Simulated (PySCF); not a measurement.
# C4H9NO2Si: runs on many settings, part 2 of 2

PySCF 2.14.0. Atoms count from 0. The steps go on from the part before.

## 4. J couplings: HSE06/pcseg-1

Job settings and geometry (Å):

```
{"job": {"kind": "j", "xc": "HSE06", "basis": "pcseg-1", "scf": {"level_shift": 2.0, "max_cycle": 83}}, "charge": 0, "multiplicity": 1}
C     -3.343435    -0.068342    -0.415093
C     -1.950887    -0.358016     0.100472
O     -1.677916    -1.274832     0.840136
N     -1.012128     0.521127    -0.362326
C      0.335258     0.427110    -0.032111
C      1.263131     1.271047    -0.470405
O      2.573110     1.209075    -0.174961
Si     3.448385     0.177963     0.735992
H     -3.607222     0.973804    -0.250904
H     -3.390295    -0.279171    -1.481972
H     -4.053263    -0.707592     0.101001
H     -1.291107     1.271153    -0.977420
H      0.566505    -0.400035     0.620442
H      1.024352     2.101931    -1.124968
H      2.997552     0.196489     2.127415
H      4.755050     0.785309     0.541764
H      3.355909    -1.185527     0.213030
```

Level: HSE06/pcseg-1 indirect spin-spin coupling, non-relativistic, gas phase.

The program printed:

```text
final grid: 138520 points
cycle   1  E = -651.3892962880  dE =  1.686e+00  |g| = 1.502e+00  |ddm| = 3.963e+00
cycle   2  E = -651.8430340591  dE = -4.537e-01  |g| = 5.413e-01  |ddm| = 7.972e-01
cycle   3  E = -651.9125665924  dE = -6.953e-02  |g| = 3.461e-01  |ddm| = 3.574e-01
cycle   4  E = -651.9416530524  dE = -2.909e-02  |g| = 2.407e-01  |ddm| = 2.346e-01
cycle   5  E = -651.9562346938  dE = -1.458e-02  |g| = 1.721e-01  |ddm| = 1.683e-01
cycle   6  E = -651.9637033848  dE = -7.469e-03  |g| = 1.284e-01  |ddm| = 1.234e-01
cycle   7  E = -651.9678030622  dE = -4.100e-03  |g| = 9.806e-02  |ddm| = 9.233e-02
cycle   8  E = -651.9701051986  dE = -2.302e-03  |g| = 7.854e-02  |ddm| = 6.843e-02
cycle   9  E = -651.9715382410  dE = -1.433e-03  |g| = 6.332e-02  |ddm| = 5.291e-02
cycle  10  E = -651.9724372667  dE = -8.990e-04  |g| = 5.205e-02  |ddm| = 4.213e-02
cycle  11  E = -651.9730048383  dE = -5.676e-04  |g| = 4.395e-02  |ddm| = 3.320e-02
cycle  12  E = -651.9734097079  dE = -4.049e-04  |g| = 3.557e-02  |ddm| = 2.680e-02
cycle  13  E = -651.9736572037  dE = -2.475e-04  |g| = 3.091e-02  |ddm| = 2.179e-02
cycle  14  E = -651.9738331945  dE = -1.760e-04  |g| = 2.658e-02  |ddm| = 1.796e-02
cycle  15  E = -651.9739544236  dE = -1.212e-04  |g| = 2.317e-02  |ddm| = 1.475e-02
cycle  16  E = -651.9740424862  dE = -8.806e-05  |g| = 2.003e-02  |ddm| = 1.232e-02
cycle  17  E = -651.9741065030  dE = -6.402e-05  |g| = 1.726e-02  |ddm| = 1.034e-02
cycle  18  E = -651.9741517153  dE = -4.521e-05  |g| = 1.503e-02  |ddm| = 8.753e-03
cycle  19  E = -651.9741854558  dE = -3.374e-05  |g| = 1.302e-02  |ddm| = 7.399e-03
cycle  20  E = -651.9742100450  dE = -2.459e-05  |g| = 1.134e-02  |ddm| = 6.293e-03
cycle  21  E = -651.9742282095  dE = -1.816e-05  |g| = 9.871e-03  |ddm| = 5.390e-03
cycle  22  E = -651.9742416455  dE = -1.344e-05  |g| = 8.611e-03  |ddm| = 4.630e-03
cycle  23  E = -651.9742517477  dE = -1.010e-05  |g| = 7.499e-03  |ddm| = 3.984e-03
cycle  24  E = -651.9742593330  dE = -7.585e-06  |g| = 6.539e-03  |ddm| = 3.430e-03
cycle  25  E = -651.9742650395  dE = -5.706e-06  |g| = 5.697e-03  |ddm| = 2.969e-03
cycle  26  E = -651.9742693959  dE = -4.356e-06  |g| = 4.968e-03  |ddm| = 2.577e-03
cycle  27  E = -651.9742727402  dE = -3.344e-06  |g| = 4.331e-03  |ddm| = 2.242e-03
cycle  28  E = -651.9742752433  dE = -2.503e-06  |g| = 3.784e-03  |ddm| = 1.954e-03
cycle  29  E = -651.9742771272  dE = -1.884e-06  |g| = 3.311e-03  |ddm| = 1.706e-03
cycle  30  E = -651.9742785655  dE = -1.438e-06  |g| = 2.902e-03  |ddm| = 1.494e-03
cycle  31  E = -651.9742797006  dE = -1.135e-06  |g| = 2.552e-03  |ddm| = 1.312e-03
cycle  32  E = -651.9742805450  dE = -8.444e-07  |g| = 2.246e-03  |ddm| = 1.152e-03
cycle  33  E = -651.9742811969  dE = -6.519e-07  |g| = 1.980e-03  |ddm| = 1.013e-03
cycle  34  E = -651.9742817060  dE = -5.091e-07  |g| = 1.746e-03  |ddm| = 8.912e-04
cycle  35  E = -651.9742821289  dE = -4.229e-07  |g| = 1.537e-03  |ddm| = 7.852e-04
cycle  36  E = -651.9742824574  dE = -3.286e-07  |g| = 1.353e-03  |ddm| = 6.917e-04
cycle  37  E = -651.9742826941  dE = -2.367e-07  |g| = 1.192e-03  |ddm| = 6.077e-04
cycle  38  E = -651.9742828802  dE = -1.861e-07  |g| = 1.049e-03  |ddm| = 5.364e-04
cycle  39  E = -651.9742830263  dE = -1.461e-07  |g| = 9.221e-04  |ddm| = 4.731e-04
cycle  40  E = -651.9742831405  dE = -1.142e-07  |g| = 8.120e-04  |ddm| = 4.176e-04
cycle  41  E = -651.9742832300  dE = -8.949e-08  |g| = 7.170e-04  |ddm| = 3.711e-04
cycle  42  E = -651.9742832986  dE = -6.867e-08  |g| = 6.349e-04  |ddm| = 3.281e-04
cycle  43  E = -651.9742833542  dE = -5.559e-08  |g| = 5.639e-04  |ddm| = 2.912e-04
cycle  44  E = -651.9742833970  dE = -4.274e-08  |g| = 5.017e-04  |ddm| = 2.578e-04
cycle  45  E = -651.9742834447  dE = -4.770e-08  |g| = 4.477e-04  |ddm| = 2.300e-04
cycle  46  E = -651.9742834575  dE = -1.281e-08  |g| = 4.001e-04  |ddm| = 2.038e-04
cycle  47  E = -651.9742834786  dE = -2.110e-08  |g| = 3.585e-04  |ddm| = 1.817e-04
cycle  48  E = -651.9742834954  dE = -1.685e-08  |g| = 3.213e-04  |ddm| = 1.617e-04
cycle  49  E = -651.9742835090  dE = -1.355e-08  |g| = 2.880e-04  |ddm| = 1.438e-04
cycle  50  E = -651.9742835203  dE = -1.128e-08  |g| = 2.566e-04  |ddm| = 1.283e-04
cycle  51  E = -651.9742835289  dE = -8.660e-09  |g| = 2.297e-04  |ddm| = 1.142e-04
cycle  52  E = -651.9742835358  dE = -6.910e-09  |g| = 2.051e-04  |ddm| = 1.017e-04
cycle  53  E = -651.9742835414  dE = -5.566e-09  |g| = 1.835e-04  |ddm| = 9.035e-05
cycle  54  E = -651.9742835459  dE = -4.496e-09  |g| = 1.640e-04  |ddm| = 8.046e-05
cycle  55  E = -651.9742835496  dE = -3.659e-09  |g| = 1.466e-04  |ddm| = 7.191e-05
cycle  56  E = -651.9742835525  dE = -2.919e-09  |g| = 1.317e-04  |ddm| = 6.430e-05
cycle  57  E = -651.9742835548  dE = -2.313e-09  |g| = 1.189e-04  |ddm| = 5.737e-05
cycle  58  E = -651.9742835566  dE = -1.852e-09  |g| = 1.077e-04  |ddm| = 5.142e-05
cycle  59  E = -651.9742835581  dE = -1.505e-09  |g| = 9.766e-05  |ddm| = 4.603e-05
cycle  60  E = -651.9742835594  dE = -1.219e-09  |g| = 8.863e-05  |ddm| = 4.125e-05
cycle  61  E = -651.9742835604  dE = -1.007e-09  |g| = 8.028e-05  |ddm| = 3.691e-05
cycle  62  E = -651.9742835612  dE = -8.292e-10  |g| = 7.242e-05  |ddm| = 3.298e-05
cycle  63  E = -651.9742835619  dE = -6.744e-10  |g| = 6.518e-05  |ddm| = 2.959e-05
cycle  64  E = -651.9742835624  dE = -5.575e-10  |g| = 5.860e-05  |ddm| = 2.652e-05
cycle  65  E = -651.9742835629  dE = -4.502e-10  |g| = 5.265e-05  |ddm| = 2.377e-05
cycle  66  E = -651.9742835632  dE = -3.704e-10  |g| = 4.733e-05  |ddm| = 2.127e-05
cycle  67  E = -651.9742835635  dE = -2.899e-10  |g| = 4.274e-05  |ddm| = 1.907e-05
cycle  68  E = -651.9742835638  dE = -2.365e-10  |g| = 3.873e-05  |ddm| = 1.714e-05
cycle  69  E = -651.9742835640  dE = -1.969e-10  |g| = 3.510e-05  |ddm| = 1.542e-05
cycle  70  E = -651.9742835641  dE = -1.592e-10  |g| = 3.178e-05  |ddm| = 1.393e-05
cycle  71  E = -651.9742835643  dE = -1.291e-10  |g| = 2.912e-05  |ddm| = 1.251e-05
level shift removed, Fock matrix diagonalised once more
converged SCF energy = -651.9742835643

Indirect spin-spin couplings (Hz)
  i      j    bonds     total        FC       PSO       DSO        SD
  0 C    1 C    1     63.562    64.497    -1.214     0.279         -
  0 C    2 O    2     -2.948    -3.976     0.988     0.039         -
  0 C    3 N    2     -9.676    -9.852     0.166    -0.006     0.016
  0 C    4 C    3      1.868     1.866     0.074    -0.072         -
  0 C    8 H    1    134.413   132.774     0.941     0.699         -
  0 C    9 H    1    134.396   132.765     0.938     0.693         -
  0 C   10 H    1    144.786   143.416     0.695     0.675         -
  0 C   11 H    3      0.311     0.211    -0.046     0.146         -
  0 C   12 H    4     -0.377    -0.296     0.212    -0.292         -
  0 C   13 H    5      0.189     0.204     0.094    -0.109         -
  1 C    2 O    1      7.280    -5.502    12.899    -0.117         -
  1 C    3 N    1    -22.800   -25.621     3.067    -0.140    -0.106
  1 C    4 C    2      0.138     0.343    -0.211     0.006         -
  1 C    5 C    3      4.667     4.367     0.355    -0.056         -
  1 C    6 O    4     -0.183     0.031    -0.238     0.024         -
  1 C    8 H    2     -4.159    -4.155    -0.067     0.063         -
  1 C    9 H    2     -4.934    -5.033     0.011     0.088         -
  1 C   10 H    2     -5.001    -4.806    -0.245     0.050         -
  1 C   11 H    2      4.872     6.104    -0.879    -0.352         -
  1 C   12 H    3      2.371     2.694    -0.460     0.138         -
  1 C   13 H    4     -0.551    -0.482     0.144    -0.213         -
  2 O    3 N    2      0.773     2.613    -2.505    -0.013     0.678
  2 O    4 C    3     -0.590    -0.868     0.289    -0.011         -
  2 O    5 C    4     -0.253    -0.643     0.362     0.028         -
  2 O    8 H    3     -1.784    -2.164     0.103     0.277         -
  2 O    9 H    3     -1.508    -1.751     0.011     0.233         -
  2 O   10 H    3     -0.536    -0.938     0.386     0.016         -
  2 O   11 H    3      1.177    -0.603     1.342     0.438         -
  2 O   12 H    4      0.185     0.058     0.361    -0.234         -
  2 O   13 H    5      0.305     0.064     0.087     0.154         -
  3 N    4 C    1    -26.397   -27.580     1.370    -0.122    -0.064
  3 N    5 C    2     -4.049    -3.460    -0.205    -0.006    -0.378
  3 N    6 O    3     -0.138     0.173    -0.328    -0.012     0.029
  3 N    8 H    3     -0.105    -0.129     0.043    -0.042     0.022
  3 N    9 H    3     -0.080    -0.118     0.026    -0.005     0.016
  3 N   10 H    3     -3.226    -3.297    -0.102     0.182    -0.008
  3 N   11 H    1    -87.346   -84.463    -2.203    -0.485    -0.195
  3 N   12 H    2     -1.098    -1.142     0.001     0.032     0.011
  3 N   13 H    3     -1.095    -1.110     0.026    -0.045     0.033
  4 C    5 C    1    112.443   120.761    -8.599     0.280         -
  4 C    6 O    2      0.399    -0.958     1.352     0.005         -
  4 C    7 Si   3     -3.352    -3.237    -0.033    -0.006    -0.075
  4 C    8 H    4     -0.313    -0.201     0.108    -0.221         -
  4 C    9 H    4     -0.846    -0.740     0.115    -0.221         -
  4 C   10 H    4      1.765     1.911     0.177    -0.322         -
  4 C   11 H    2      2.893     3.447    -0.146    -0.407         -
  4 C   12 H    1    167.546   166.371    -0.055     1.230         -
  4 C   13 H    2      3.339     4.731    -1.061    -0.331         -
  4 C   14 H    4      0.519     0.482    -0.090     0.127         -
  4 C   15 H    4     -0.782    -0.527     0.094    -0.349         -
  4 C   16 H    4      0.520     0.481    -0.089     0.128         -
  5 C    6 O    1      3.896     1.677     2.381    -0.162         -
  5 C    7 Si   2      2.529     2.089     0.430     0.064    -0.054
  5 C    8 H    5      0.352     0.360     0.082    -0.090         -
  5 C    9 H    5      0.628     0.640     0.097    -0.110         -
  5 C   11 H    3      1.612     1.853    -0.382     0.142         -
  5 C   12 H    2     -4.700    -3.318    -1.115    -0.267         -
  5 C   13 H    1    179.213   178.195    -0.124     1.142         -
  5 C   14 H    3     -0.561    -0.397    -0.013    -0.152         -
  5 C   15 H    3      5.537     5.908     0.123    -0.494         -
  5 C   16 H    3     -0.539    -0.377    -0.013    -0.149         -
  6 O    7 Si   1    -13.200    -8.555    -4.959     0.055     0.259
  6 O   11 H    4      0.438     0.131     0.190     0.117         -
  6 O   12 H    3     -1.506    -1.674     0.193    -0.025         -
  6 O   13 H    2    -15.695   -15.559    -0.221     0.085         -
  6 O   14 H    2     -2.863    -2.972    -0.063     0.172         -
  6 O   15 H    2    -15.672   -15.683    -0.014     0.024         -
  6 O   16 H    2     -2.857    -2.966    -0.061     0.170         -
  7 Si  13 H    3     -6.841    -7.002    -0.146     0.414    -0.106
  7 Si  14 H    1   -209.306  -209.478     1.123    -0.260    -0.690
  7 Si  15 H    1   -227.619  -227.951     1.294    -0.254    -0.708
  7 Si  16 H    1   -208.936  -209.111     1.123    -0.261    -0.688
  8 H    9 H    2    -14.605   -14.148     2.119    -2.577         -
  8 H   10 H    2    -12.831   -12.268     2.095    -2.658         -
  8 H   11 H    4      0.276    -0.250    -1.013     1.539         -
  8 H   12 H    5     -0.241     0.107     0.771    -1.119         -
  8 H   13 H    6     -0.185    -0.187     0.063    -0.061         -
  8 H   15 H    8     -0.282    -0.009     0.265    -0.538         -
  9 H   10 H    2    -14.160   -13.633     2.084    -2.611         -
  9 H   13 H    6     -0.358    -0.311     0.158    -0.206         -
  9 H   15 H    8     -0.290    -0.015     0.265    -0.540         -
 10 H   11 H    4     -0.218     0.356     1.198    -1.772         -
 10 H   12 H    5     -0.419    -0.089     0.720    -1.049         -
 10 H   13 H    6     -0.262    -0.001     0.571    -0.832         -
 10 H   15 H    8     -0.298    -0.002     0.313    -0.609         -
 11 H   12 H    3      7.270     8.415     2.372    -3.517         -
 11 H   13 H    4      0.958     0.221    -1.141     1.877         -
 11 H   14 H    6     -0.236     0.050     0.514    -0.801         -
 11 H   15 H    6     -0.353     0.108     0.462    -0.924         -
 11 H   16 H    6     -0.226     0.055     0.508    -0.789         -
 12 H   13 H    3      8.445     9.831     1.598    -2.983         -
 12 H   14 H    5      0.445    -0.229    -0.854     1.528         -
 12 H   15 H    5     -1.149    -0.074     0.318    -1.393         -
 12 H   16 H    5      0.434    -0.233    -0.846     1.513         -
 13 H   14 H    4     -0.354     0.325     0.830    -1.510         -
 13 H   15 H    4     -1.041    -0.463     0.752    -1.329         -
 13 H   16 H    4     -0.365     0.308     0.826    -1.499         -
 14 H   15 H    2      5.104     6.990     0.518    -2.405         -
 14 H   16 H    2      8.266     9.824     0.436    -1.994         -
 15 H   16 H    2      5.018     6.901     0.517    -2.400         -
```

Run time: 6.7 min. Hardware: 1 thread, shared host.

Despite a large level shift, the SCF converged in 71 cycles.

This basis has no tight s functions, so the Fermi-contact terms are rough.

Couplings of 1 Hz or more, nine at most for each number of bonds, with means over like pairs (isotopes 13C, 1H, 15N, 17O, 29Si):

```
   pair  bonds  J (Hz)  Fermi contact (Hz)  dihedral (°)
Si7–H14      1  -215.3              -215.5             –
 C5–H13      1   179.2               178.2             –
 C4–H12      1   167.5               166.4             –
  C0–H8      1   137.9               136.3             –
  C4–C5      1   112.4               120.8             –
 N3–H11      1   -87.3               -84.5             –
  C0–C1      1    63.6                64.5             –
  N3–C4      1   -26.4               -27.6             –
  C1–N3      1   -22.8               -25.6             –
 O6–H13      2   -15.7               -15.6             –
  H8–H9      2   -13.9               -13.3             –
  C0–N3      2    -9.7                -9.9             –
 O6–H14      2    -7.1                -7.2             –
H14–H15      2     6.1                 7.9             –
 C1–H11      2     4.9                 6.1             –
 C5–H12      2    -4.7                -3.3             –
  C1–H8      2    -4.7                -4.7             –
  N3–C5      2    -4.0                -3.5             –
H12–H13      3     8.4                 9.8          -180
H11–H12      3     7.3                 8.4          -179
Si7–H13      3    -6.8                -7.0          -180
  C1–C5      3     4.7                 4.4          -180
 C4–Si7      3    -3.4                -3.2             0
 C1–H12      3     2.4                 2.7             0
  C0–C4      3     1.9                 1.9          -179
 C5–H11      3     1.6                 1.9             1
 O6–H12      3    -1.5                -1.7             0
```

The spin-dipole term was solved for some atoms only; pairs without it lack that part.

The response was solved for the nuclei of C, H, N, Si alone, so couplings that need other nuclei can be missing.

Quadrupole couplings from the field gradients of the same density:

```
atom  isotope  eQq/h (MHz)     η
  O2      17O        9.679  0.09
  O6      17O       -9.593  0.15
  N3      14N       -4.535  0.07
```

## 5. Ultraviolet spectrum: BLYP/pcseg-1

The job, as its differences from that of step 4:

```diff
@@ -1,2 +1,2 @@
-{"job": {"kind": "j", "xc": "HSE06", "basis": "pcseg-1", "scf": {"level_shift": 2.0, "max_cycle": 83}}, "charge": 0, "multiplicity": 1}
+{"job": {"kind": "uv", "xc": "BLYP", "basis": "pcseg-1", "nstates": 1, "ntriplets": 0, "tda": true, "scf": {"aux": "def2-universal-jkfit"}}, "charge": 0, "multiplicity": 1}
 C     -3.343435    -0.068342    -0.415093
```

Method: TDA BLYP/pcseg-1, vertical, gas phase, core orbitals frozen in the response.

The program printed:

```text
final grid: 138520 points
cycle   1  E = -652.1010344086  dE =  1.182e+00  |g| = 1.110e+00  |ddm| = 4.317e+00
cycle   2  E = -649.7880979367  dE =  2.313e+00  |g| = 3.270e+00  |ddm| = 6.205e+00
cycle   3  E = -652.2572153579  dE = -2.469e+00  |g| = 6.246e-01  |ddm| = 5.780e+00
cycle   4  E = -652.3314113293  dE = -7.420e-02  |g| = 3.177e-01  |ddm| = 9.547e-01
cycle   5  E = -652.3487263675  dE = -1.732e-02  |g| = 1.252e-01  |ddm| = 3.516e-01
cycle   6  E = -652.3517675642  dE = -3.041e-03  |g| = 4.891e-02  |ddm| = 1.646e-01
cycle   7  E = -652.3523073162  dE = -5.398e-04  |g| = 1.910e-02  |ddm| = 6.843e-02
cycle   8  E = -652.3523945513  dE = -8.724e-05  |g| = 3.667e-03  |ddm| = 1.971e-02
cycle   9  E = -652.3523972977  dE = -2.746e-06  |g| = 1.419e-03  |ddm| = 5.582e-03
cycle  10  E = -652.3523976875  dE = -3.898e-07  |g| = 7.669e-04  |ddm| = 2.140e-03
cycle  11  E = -652.3523978270  dE = -1.395e-07  |g| = 1.189e-04  |ddm| = 7.839e-04
cycle  12  E = -652.3523978299  dE = -2.911e-09  |g| = 4.411e-05  |ddm| = 1.562e-04
cycle  13  E = -652.3523978302  dE = -2.724e-10  |g| = 2.797e-05  |ddm| = 5.439e-05
converged SCF energy = -652.3523978302

Static polarisability (au): isotropic 85.436, principal 52.996 76.457 126.856

Singlet excitations
state   eV       nm        f      main configurations
  1   4.3803    283.0   0.00056   H->L+1 1.00
```

It took 69 s on 1 thread, shared host.

Key values: HOMO -4.82 eV, LUMO -0.74 eV; lowest singlet 4.38 eV.

## 6. Run by run: electronic excitations

Excitations and ground-state properties, with basis size and wall time:

```
           run  lowest singlet (eV)  brightest (eV)      f  gap (eV)  α (Å³)  μ (D)  functions     time
PW91/def2-SVPD                 4.43            4.66  0.002      4.01   14.86   3.13        242  2.2 min
  BLYP/pcseg-1                 4.38            4.38  0.001      4.08   12.66   2.86        161     69 s
```

## 7. Outcome

What follows sums up all 2 parts.

| quantity | value |
| --- | --- |
| lowest singlet (PW91/def2-SVPD) | 4.43 eV (280 nm), f = 0.000 |
| brightest single state of those computed | state 2, 4.66 eV, f = 0.002 |
| lowest triplet | 3.54 eV |
| largest coupling of the table (HSE06/pcseg-1) | ¹J(Si,H) Si7–H14, -215.3 Hz |
| range of the lowest singlet | 4.38 to 4.43 eV |
| property runs in this session | 4, of which 1 failed and 0 gave unsound results |

What this shows: Single values in the summary come from the first run of each kind that ended normally (PW91/def2-SVPD; HSE06/pcseg-1), which need not be the best level. The first singlet state (HOMO→LUMO+1 1.00) lies at 4.43 eV and is dark; of the 3 states computed, the strongest absorption comes from state 2 at 4.66 eV. The lowest triplet lies 0.89 eV below the lowest singlet. In the run at HSE06/pcseg-1, the largest coupling of the table is Si7–H14 (mean over like pairs), -215.3 Hz, of which the Fermi-contact term gives -215.5 Hz. Couplings across rotatable bonds belong to this one conformer; where others are populated, the observed values are averages. The lowest singlet runs from 4.38 eV (BLYP/pcseg-1) to 4.43 eV (PW91/def2-SVPD), while the orbital gap spans 4.01 to 4.08 eV. The lowest state need not be the same one in every run. The runs solved for a few states only, so the brightest column depends on that window. Couplings from bases without tight functions are rough.
